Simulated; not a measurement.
Debugging a ladder of methods at one geometry of CH5Cl2GaO, SMILES [CH3][Ga-]([OH2+])([Cl])[Cl] (unnamed code's Python interface).

Input file `ch5cl2gao.xyz`:
```text
10

C    -1.38560   -0.49530    0.31430
Ga    0.26950    0.16070   -0.53380
O     1.62880   -0.15360    0.60160
Cl    0.67980   -0.92660   -2.41490
Cl    0.14730    2.31450   -0.97440
H    -1.59970    0.11720    1.24920
H    -1.34490   -1.53560    0.51610
H    -2.23750   -0.23720   -0.39930
H     2.44950    0.28210    0.22230
H     1.47590    0.42250    1.42190
```

Script `ch5cl2gao.py`:
```python
"""CH5Cl2GaO at several levels of theory."""

from pathlib import Path

import dft as az
import numpy as np

ch5cl2gao = az.Crystal.molecule_from_extxyz("ch5cl2gao.xyz")

model = ch5cl2gao.calculation()
model = model.basis(gaussian="def2-SVP")
model = model.occupations("fermi_dirac", width=0.1)

print("functional    E (Ha)        dipole (D)   HOMO (eV)  LUMO (eV)")
for name in ["blyp", "pbe0", "lc_wpbe", "pbe", "revpbe"]:
    rep = model.functional(name).forces().orbitals().run(threads=1, runs_dir="runs").report
    lines = Path(rep["orbitals_path"]).read_text().splitlines()
    field_of = lambda key: [line.split("=")[1].strip() for line in lines if line.startswith(key)]
    orbitals = [(27.211386 * float(e), s, float(n)) for e, s, n in zip(field_of("Ene="), field_of("Spin="), field_of("Occup="))]
    homo = max(e for e, _, n in orbitals if n > 0.5)
    lumo = min(e for e, _, n in orbitals if n < 0.5)
    dipole = 4.803205 * np.linalg.norm(rep["charge_distribution"]["dipole_moment_e_ang"])
    print(f"{name:10s} {rep['free_energy_ev'] / 27.211386246:14.6f} {dipole:9.3f} {homo:11.3f} {lumo:10.3f}")
```

```console
$ python ch5cl2gao.py
functional    E (Ha)        dipole (D)   HOMO (eV)  LUMO (eV)
Traceback (most recent call last):
  File "ch5cl2gao.py", line 16, in <module>
    rep = model.functional(name).forces().orbitals().run(threads=1, runs_dir="runs").report
          ~~~~~~~~~~~~~~~~~~~~~~~~~~~~~~~~~~~~~~~~~~~~~~^^^^^^^^^^^^^^^^^^^^^^^^^^^^
  ...
dft.RefusalError: invalid value for `basis.gaussian`: such a run doesn't read scf.occupations; remove what it names
```
(Library frames cut from the traceback.)

Why does it end like this?

The fault: in this program a Gaussian-basis run takes no smearing. The correction:

```diff
--- before
+++ after
@@ -9,5 +9,3 @@
 
-model = ch5cl2gao.calculation()
-model = model.basis(gaussian="def2-SVP")
-model = model.occupations("fermi_dirac", width=0.1)
+model = ch5cl2gao.calculation().basis(gaussian="def2-SVP")
```

The mended script runs so:

```console
$ python ch5cl2gao.py
functional    E (Ha)        dipole (D)   HOMO (eV)  LUMO (eV)
blyp         -2961.078092     6.547      -5.958     -2.264
pbe0         -2960.397199     6.904      -7.526     -1.347
lc_wpbe      -2960.518385     7.138     -10.252      0.947
pbe          -2960.264055     6.619      -6.180     -2.252
revpbe       -2960.721310     6.662      -6.150     -2.188
```

Caveats:
- Total energies depend on the basis set; only differences at equal settings carry meaning.
- The geometry is a force-field or estimated start, not a minimum of this method, and the basis set is short of its limit. A lower total doesn't mark the better method: functionals have no common bound, and MP2 and coupled cluster aren't variational.
- Levels such as HOMO and LUMO are orbital energies: with these approximate functionals they aren't the ionisation energy and electron affinity, and their gap isn't the fundamental gap.
- It ran for 32 s on 1 thread of Arm Neoverse V1, with other jobs on the host, peak memory 0.37 GiB.

(Lines on the test bed's own set-up are left out of the output.)
